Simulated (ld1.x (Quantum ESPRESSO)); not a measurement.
# A PAW potential for Mn, from input to tests

Do these settings give a usable potential? It is generated, then checked for transferability, scattering, ghosts and hardness.

Program: ld1.x (Quantum ESPRESSO) 7.5. Reference atom: PBEsol, scalar-relativistic, spherical and spin-unpolarised. All values are calculated.

**1. The atom and the settings**

Typed settings, in words:

```json
{"element": "manganese (Mn, Z = 25)", "type": "PAW", "frozen core": "[Ar]", "valence charge": "7", "reference configuration": "3d5 4s1 4p0 (charge +1)", "partial waves": "4s (bound): rcut 2.00, rcutus 2.60 bohr; 4s channel at 1.5 Ry: rcut 2.00, rcutus 2.60 bohr; 4p (bound, empty): rcut 2.35, rcutus 3.25 bohr; 4p channel at 3.75 Ry: rcut 2.35, rcutus 3.25 bohr; 3d (bound): rcut 1.70, rcutus 2.00 bohr; 3d channel at 1.65 Ry: rcut 1.70, rcutus 2.00 bohr", "local potential": "all-electron potential smoothed inside 1.50 bohr (lloc = -1)", "core correction": "Bessel-smoothed model core inside 1.25 bohr", "augmentation charge": "PSQ, inside the norm-conserving radii"}
```

**2. Generation**

The input, Mn.in:

```
 &input
   title='Mn', zed=25., rel=1, dft='PBESOL', iswitch=3,
   config='[Ar] 3d5 4s1 4p0',
   nld=3, rlderiv=3.55, eminld=-3.0, emaxld=5.0, deld=0.02
 /
 &inputp
   pseudotype=3, lpaw=.true., tm=.true., lloc=-1, rcloc=1.50,
   nlcc=.true., new_core_ps=.true., rcore=1.25,
   which_augfun='PSQ', rmatch_augfun_nc=.true.,
   file_pseudopw='Mn.UPF', file_wfcaegen='ae.wfc', file_wfcncgen='nc.wfc', file_beta='beta', file_chi='chi', file_wfcusgen='us.wfc'
 /
6
4S  1  0   1.00   0.00  2.00  2.60  0.0
4S  1  0   0.00   1.50  2.00  2.60  0.0
4P  2  1   0.00   0.00  2.35  3.25  0.0
4P  2  1   0.00   3.75  2.35  3.25  0.0
3D  3  2   5.00   0.00  1.70  2.00  0.0
3D  3  2   0.00   1.65  1.70  2.00  0.0
 &test
   configts(1)='3d5 4s1 4p0'
 /
```

On the command line:

```
$ ld1.x < Mn.in > Mn.out
```

What the program wrote to Mn.out (without the banner and most projector matrices):

```text
     Program LD1 v.7.5
     --------------------------- All-electron run ----------------------------

     Mn
     scalar relativistic calculation

     atomic number is 25.00
     dft =PBESOL   lsd =0 sic =0 latt =0  beta=0.20 tr2=1.0E-14
     Exchange-correlation= PBESOL
                           (   1   4  10   8   0   0   0)
     mesh =1187 r(mesh) = 100.09544 a.u. xmin = -7.00 dx = 0.01250
     1 Ry =  13.60569312 eV, c = 137.03599908

     n l     nl                  e(Ry)          e(Ha)          e(eV)
     1 0     1S 1( 2.00)      -472.6645      -236.3323     -6430.9285
     2 0     2S 1( 2.00)       -55.2135       -27.6067      -751.2177
     2 1     2P 1( 6.00)       -46.8837       -23.4418      -637.8852
     3 0     3S 1( 2.00)        -6.8996        -3.4498       -93.8741
     3 1     3P 1( 6.00)        -4.6102        -2.3051       -62.7251
     3 2     3D 1( 5.00)        -1.0976        -0.5488       -14.9340
     4 0     4S 1( 1.00)        -0.8730        -0.4365       -11.8775
     4 1     4P 1( 0.00)        -0.5259        -0.2629        -7.1546

     final scf error:  2.1E-15 reached in  28 iterations

     Etot =   -2313.711153 Ry,   -1156.855577 Ha,  -31479.643927 eV

     Ekin =    2338.999554 Ry,    1169.499777 Ha,   31823.710148 eV
     Encl =   -5511.629976 Ry,   -2755.814988 Ha,  -74989.546064 eV
     Eh   =     960.093897 Ry,     480.046949 Ha,   13062.742937 eV
     Exc  =    -101.174629 Ry,     -50.587314 Ha,   -1376.550949 eV

     normalization and overlap integrals

     s(1S/1S) =  1.000000  <r> =   0.0609  <r2> =    0.0050  r(max) =   0.0400
     s(2S/2S) =  1.000000  <r> =   0.2797  <r2> =    0.0924  r(max) =   0.2331
     s(2P/2P) =  1.000000  <r> =   0.2472  <r2> =    0.0752  r(max) =   0.1885
     s(3S/3S) =  1.000000  <r> =   0.8527  <r2> =    0.8396  r(max) =   0.7361
     s(3P/3P) =  1.000000  <r> =   0.9052  <r2> =    0.9669  r(max) =   0.7547
     s(3D/3D) =  1.000000  <r> =   1.1867  <r2> =    1.8597  r(max) =   0.7642
     s(4S/4S) =  1.000000  <r> =   2.7969  <r2> =    8.9410  r(max) =   2.3836
     s(4P/4P) =  1.000000  <r> =   3.5211  <r2> =   14.2841  r(max) =   2.9480

     ------------------------ End of All-electron run ------------------------

     --------------------- Generating PAW atomic setup --------------------

      Generating local potential from pseudized AE potential:
      Matching radius rcloc =   1.5000

      Local pseudo, rcloc= 1.501 Estimated cut-off energy=    10.68 Ry

      Computing core charge for nlcc:

       r > 1.26 : true rho core
      Core charge pseudized with two Bessel functions
      Integrated core pseudo-charge :   9.49
      Wfc-us  4S rcutus= 2.602  Estimated cut-off energy=     6.77 Ry
      Wfc-us  4S rcutus= 2.602  Estimated cut-off energy=    12.95 Ry
      Wfc-us  4P rcutus= 3.258  Estimated cut-off energy=     7.19 Ry
      Wfc-us  4P rcutus= 3.258  Estimated cut-off energy=     8.72 Ry
      Wfc-us  3D rcutus= 1.976  Estimated cut-off energy=    30.08 Ry
      Wfc-us  3D rcutus= 1.976  Estimated cut-off energy=    26.51 Ry

     Required augmentation: PSQ   radius:    3.250000

     Q pseudized with Bessel functions
     Expected ecutrho=     147.8491 due to l1=  2   l2=  2

     Estimated PAW energy = -120.790451 Ryd

     The PAW screened D coefficients
     1.40055     1.48043     0.00000     0.00000     0.00000     0.00000
     1.48043     1.66570     0.00000     0.00000     0.00000     0.00000
     0.00000     0.00000     0.39009     0.51625     0.00000     0.00000
     0.00000     0.00000     0.51625     0.85872     0.00000     0.00000
     0.00000     0.00000     0.00000     0.00000    -1.29400    -0.13511
     0.00000     0.00000     0.00000     0.00000    -0.13511     0.38938

     The PAW descreened D coefficients (US)
     0.62199     0.57258     0.00000     0.00000     0.00000     0.00000
     0.57258     0.56745     0.00000     0.00000     0.00000     0.00000
     0.00000     0.00000     0.18310    -1.09656     0.00000     0.00000
     0.00000     0.00000    -1.09656    -0.79032     0.00000     0.00000
     0.00000     0.00000     0.00000     0.00000     4.14035     3.02814
     0.00000     0.00000     0.00000     0.00000     3.02814     2.10594

     ------------------- End of pseudopotential generation -------------------

     [... the all-electron block is printed once more ...]


     Computing logarithmic derivative in   3.53387
     Computing logarithmic derivative in   3.53387
     Computing the partial wave expansion
     R is outside the sphere for l=    0 j= 0.00
     R is outside the sphere for l=    0 j= 0.00
     R is outside the sphere for l=    1 j= 0.00
     R is outside the sphere for l=    1 j= 0.00
     R is outside the sphere for l=    2 j= 0.00
     R is outside the sphere for l=    2 j= 0.00

     ---------------------- Testing the pseudopotential ----------------------

     Mn
     scalar relativistic calculation

     atomic number is 25.00   valence charge is  7.00
     dft = SLA  PW   PSX  PSC   lsd =0 sic =0 latt =0  beta=0.20 tr2=1.0E-14
     mesh =1187 r(mesh) = 100.09544 xmin = -7.00 dx = 0.01250

     n l     nl             e AE (Ry)        e PS (Ry)    De AE-PS (Ry)
     3 2     3D   1( 5.00)       -1.09763       -1.09763        0.00000
     1 0     4S   1( 1.00)       -0.87298       -0.87298        0.00000
     2 1     4P   1( 0.00)       -0.52585       -0.52585        0.00000

     eps = 2.7E-15  iter =  3

     Etot =   -2313.711153 Ry,   -1156.855577 Ha,  -31479.643927 eV
     Etotps =  -120.790455 Ry,     -60.395228 Ha,   -1643.437869 eV

     Ekin =      65.680943 Ry,      32.840472 Ha,     893.634757 eV
     Encl =    -109.387153 Ry,     -54.693576 Ha,   -1488.288031 eV
     Ehrt =      24.090378 Ry,      12.045189 Ha,     327.766287 eV
     Ecxc =    -101.174624 Ry,     -50.587312 Ha,   -1376.550882 eV
     (Ecc =     -16.495950 Ry,      -8.247975 Ha,    -224.438830 eV)

     ---------------------- End of pseudopotential test ----------------------
```

It took 1.1 s on 1 thread of Neoverse-V2, shared host. (Generation and the later configuration tests together.)

Partial waves on a coarse radial grid (AE all-electron, PS pseudo):

```csv
r (bohr),4s AE,4s PS
0.163,0.1753,0.0699
0.325,0.0165,0.1387
0.488,-0.2341,0.2067
0.650,-0.3047,0.2723
0.813,-0.2269,0.3357
0.975,-0.0778,0.3955
1.138,0.0899,0.4515
1.300,0.2455,0.5023
1.463,0.3783,0.5478
1.625,0.4827,0.5868
1.788,0.5610,0.6189
1.950,0.6147,0.6431
2.113,0.6479,0.6593
2.275,0.6637,0.6669
2.438,0.6654,0.6658
2.600,0.6558,0.6558
2.763,0.6372,0.6372
2.925,0.6122,0.6122
3.088,0.5822,0.5822
3.250,0.5493,0.5493
3.413,0.5142,0.5142
3.575,0.4786,0.4786
3.738,0.4428,0.4428
3.900,0.4080,0.4080
4.063,0.3741,0.3741
4.225,0.3421,0.3421
```

**3. Transferability test**

The input, Mn.test.in:

```
 &input
   title='Mn', zed=25., rel=1, dft='PBESOL', iswitch=2,
   config='[Ar] 3d5 4s1 4p0'
 /
 &test
   file_pseudo='Mn.UPF', nconf=8,
   configts(1)='3d5 4s1 4p0',
   configts(2)='3d5 4s2 4p0',
   configts(3)='3d5 4s0 4p0',
   configts(4)='3d4 4s0 4p0',
   configts(5)='3d5.5 4s1.5 4p0',
   configts(6)='3d5 4s0 4p1',
   configts(7)='3d4 4s2 4p1',
   configts(8)='3d5 4s1 4p1'
 /
```

On the command line:

```
$ ld1.x < Mn.test.in > Mn.test.out
```

Mn.test.out, the pseudopotential blocks, each with the warnings that came before it:

```text
     ---------------------- Testing the pseudopotential ----------------------

     Mn
     scalar relativistic calculation

     atomic number is 25.00   valence charge is  7.00
     dft =SLA  PW   PSX  PSC   lsd =0 sic =0 latt =0  beta=0.20 tr2=1.0E-14
     mesh =1187 r(mesh) = 100.09544 xmin = -7.00 dx = 0.01250

     n l     nl             e AE (Ry)        e PS (Ry)    De AE-PS (Ry)
     3 2     3D   1( 5.00)       -1.09763       -1.09763        0.00000
     1 0     4S   1( 1.00)       -0.87298       -0.87298        0.00000
     2 1     4P   1( 0.00)       -0.52585       -0.52585        0.00000

     eps = 2.7E-15  iter =  3

     Etot =   -2313.711153 Ry,   -1156.855577 Ha,  -31479.643927 eV
     Etotps =  -120.790455 Ry,     -60.395228 Ha,   -1643.437869 eV

     Ekin =      65.680943 Ry,      32.840472 Ha,     893.634757 eV
     Encl =    -109.387153 Ry,     -54.693576 Ha,   -1488.288031 eV
     Ehrt =      24.090378 Ry,      12.045189 Ha,     327.766287 eV
     Ecxc =    -101.174624 Ry,     -50.587312 Ha,   -1376.550882 eV
     (Ecc =     -16.495950 Ry,      -8.247975 Ha,    -224.438830 eV)

     ---------------------- End of pseudopotential test ----------------------

     ---------------------- Testing the pseudopotential ----------------------

     Mn
     [...]
     n l     nl             e AE (Ry)        e PS (Ry)    De AE-PS (Ry)
     3 2     3D   1( 5.00)       -0.49935       -0.50340        0.00405
     1 0     4S   1( 2.00)       -0.37665       -0.37398       -0.00267
     2 1     4P   1( 0.00)       -0.09902       -0.09841       -0.00062

     eps = 7.8E-15  iter = 15

     Etot =   -2314.330920 Ry,   -1157.165460 Ha,  -31488.076280 eV
     Etotps =  -121.409006 Ry,     -60.704503 Ha,   -1651.853679 eV
     dEtot_ae =      -0.619766 Ry
     dEtot_ps =      -0.618551 Ry,   Delta E=      -0.001216 Ry

     [...]
     ---------------------- End of pseudopotential test ----------------------

     Warning: n=3, l=2 expected 0 nodes, found 1
     ---------------------- Testing the pseudopotential ----------------------

     Mn
     [...]
     n l     nl             e AE (Ry)        e PS (Ry)    De AE-PS (Ry)
     3 2     3D   1( 5.00)       -1.78459       -1.78492        0.00033
     1 0     4S   1( 0.00)       -1.41309       -1.41327        0.00018
     2 1     4P   1( 0.00)       -1.00490       -1.00582        0.00091

     eps = 1.2E-15  iter = 21

     Etot =   -2312.571083 Ry,   -1156.285542 Ha,  -31464.132484 eV
     Etotps =  -119.649953 Ry,     -59.824976 Ha,   -1627.920541 eV
     dEtot_ae =       1.140070 Ry
     dEtot_ps =       1.140503 Ry,   Delta E=      -0.000433 Ry

     [...]
     ---------------------- End of pseudopotential test ----------------------

     ---------------------- Testing the pseudopotential ----------------------

     Mn
     [...]
     n l     nl             e AE (Ry)        e PS (Ry)    De AE-PS (Ry)
     3 2     3D   1( 4.00)       -3.02539       -3.08786        0.06247  !
     1 0     4S   1( 0.00)       -2.19616       -2.20514        0.00898  !
     2 1     4P   1( 0.00)       -1.70098       -1.71274        0.01176  !

     eps = 8.2E-15  iter = 19

     Etot =   -2310.183860 Ry,   -1155.091930 Ha,  -31431.652658 eV
     Etotps =  -117.236481 Ry,     -58.618241 Ha,   -1595.083584 eV
     dEtot_ae =       3.527293 Ry
     dEtot_ps =       3.553974 Ry,   Delta E=      -0.026681 Ry

     [...]
     ---------------------- End of pseudopotential test ----------------------
```

4 tests gave no usable energy difference (3d5.5 4s1.5 4p0; 3d5 4s0 4p1; 3d4 4s2 4p1; 3d5 4s1 4p1); the test run stopped with "negative rho".

The tests as a table, with energies relative to 3d5 4s1 4p0. A star marks tests that logged a warning.

```csv
valence configuration,charge,ΔE all-electron (eV),error AE − PS (meV)
3d5 4s2 4p0,0,-8.432,-17
3d5 4s0 4p0 *,+2,15.511,-5.9
3d4 4s0 4p0,+3,47.991,-363
```

**4. Logarithmic derivatives**

Taken from the files of the generation run. The phase is arctan(r·u′/u) with u = r·R, unwrapped, with energies in Ry. A pole is an energy at which the radial function vanishes at the test radius. The pseudo phase is shifted by a multiple of π to meet the all-electron one at the reference energy. Levels narrower than the energy grid can be missing from the poles. The last column is the largest difference on the grid between −1 and +1 Ry.

| channel | radius (bohr) | reference (Ry) | poles AE | poles PS | window around the reference with phases within 0.05 rad (Ry) | largest difference near zero (rad) |
| --- | --- | --- | --- | --- | --- | --- |
| s | 3.53 | -0.87 | -0.38, 3.64 | -1.21, -0.38, 3.64 | above -1.2 | 0.000 |
| p | 3.53 | -0.53 | 0.28, 4.36 | 0.26, 4.34 | below 1.6 | 0.009 |
| d | 3.53 | -1.10 | -1.07, 1.48 | -1.07, 1.48 | below 3.1 | 0.004 |

Phases (rad) along the scan:

```csv
E (Ry),p AE,p PS,s AE,s PS
-3.00,1.381,1.380,1.370,4.511
-2.52,1.356,1.355,1.338,4.479
-2.04,1.317,1.315,1.282,4.423
-1.56,1.245,1.243,1.145,4.285
-1.08,1.055,1.052,0.163,0.168
-0.60,-0.184,-0.184,-1.447,-1.447
-0.12,-1.389,-1.391,-1.655,-1.655
0.36,-1.595,-1.599,-1.784,-1.784
0.84,-1.709,-1.718,-1.996,-1.996
1.32,-1.853,-1.876,-2.900,-2.899
1.80,-2.281,-2.383,-4.242,-4.242
2.28,-3.944,-4.028,-4.518,-4.518
2.76,-4.453,-4.463,-4.620,-4.619
3.24,-4.589,-4.590,-4.677,-4.677
3.72,-4.655,-4.655,-4.719,-4.719
4.20,-4.700,-4.701,-4.756,-4.756
4.68,-4.736,-4.742,-4.796,-4.796
```

**5. Plane-wave convergence, by spherical Bessel functions**

A separate test, outside the generator: the pseudo-atom's Hamiltonian at the reference potential is diagonalised in spherical Bessel functions j_l(qr) that vanish at 20 bohr, with q² up to the cutoff.

All-electron valence levels (Ry): 4s -0.8730, 4p -0.5259, 3d -1.0976. The lowest levels of each channel (Ry) by cutoff; the last column sums, over occupied levels, occupation times the distance from the level at 400 Ry. A positive value at high cutoff is not a bound level.

```csv
cutoff (Ry),s #1,s #2,p #1,d #1,f #1,Σ f·Δε (mRy)
8,-0.8729,-0.2386,-0.5258,-0.4073,-0.0552,3451.6
10,-0.8729,-0.2386,-0.5259,-0.4079,-0.0552,3448.6
12,-0.8730,-0.2386,-0.5259,-0.4119,-0.0552,3428.7
18,-0.8730,-0.4244,-0.5259,-0.9830,-0.0552,573.4
21,-0.8730,-0.7514,-0.5259,-1.0819,-0.0552,78.8
25,-0.9500,-0.8730,-0.5259,-1.0958,-0.0552,9.3
30,-1.1039,-0.8730,-0.5259,-1.0969,-0.0552,3.9
40,-1.2010,-0.8730,-0.5259,-1.0975,-0.0552,0.9
45,-1.2103,-0.8730,-0.5259,-1.0976,-0.0552,0.4
50,-1.2163,-0.8730,-0.5259,-1.0976,-0.0552,0.2
400,-1.2185,-0.8730,-0.5259,-1.0976,-0.0552,0.0
```

The sum stays within 10 mRy from 25 Ry and within 1 mRy from 40 Ry. The sum leaves out empty levels, which can need more. Ghost test: ghost state, bound below the all-electron valence or empty levels of the same l: s at -16.6 eV.

**6. Summary of results**

```
                                                quantity                                         value
               cutoffs for 10 and 1 mRy, occupied levels                               25 Ry and 40 Ry
                                            bound ghosts                                s at -16.58 eV
                            largest test error (AE − PS)  -363 meV, for 3d4 4s0 4p0 (4 tests unsolved)
largest phase difference near zero energy, channels read                                     0.009 rad
         lowest eigenvalue of the overlap (Bessel basis)                                     0.314 (p)
               density cutoff estimated by the generator                                        148 Ry
```

In words: It has a bound ghost (s), a state that the atom doesn't have, and that rules the file out. By total energies transferability is poor: the largest error is 363 meV on 48.0 eV, for 3d4 4s0 4p0. That test lies far up in energy; among those under 40 eV, nearer to bonding, the largest error is 17 meV. The test run broke off, so later configurations gave nothing; the verdict rests on few tests. By its cutoff, 25 Ry for the looser tolerance, it is soft on the atom at that tolerance. The slowest occupied level is 3d: taken alone it needs 30 Ry to come within 1 mRy, against 6 Ry or less for 4s. Near zero energy the phases of the channels with partial waves agree within 0.009 rad. The pseudo curves have a pole with no partner nearby in the atom's: s at -1.21 Ry. These are tests on the free atom; a crystal test is still owed.
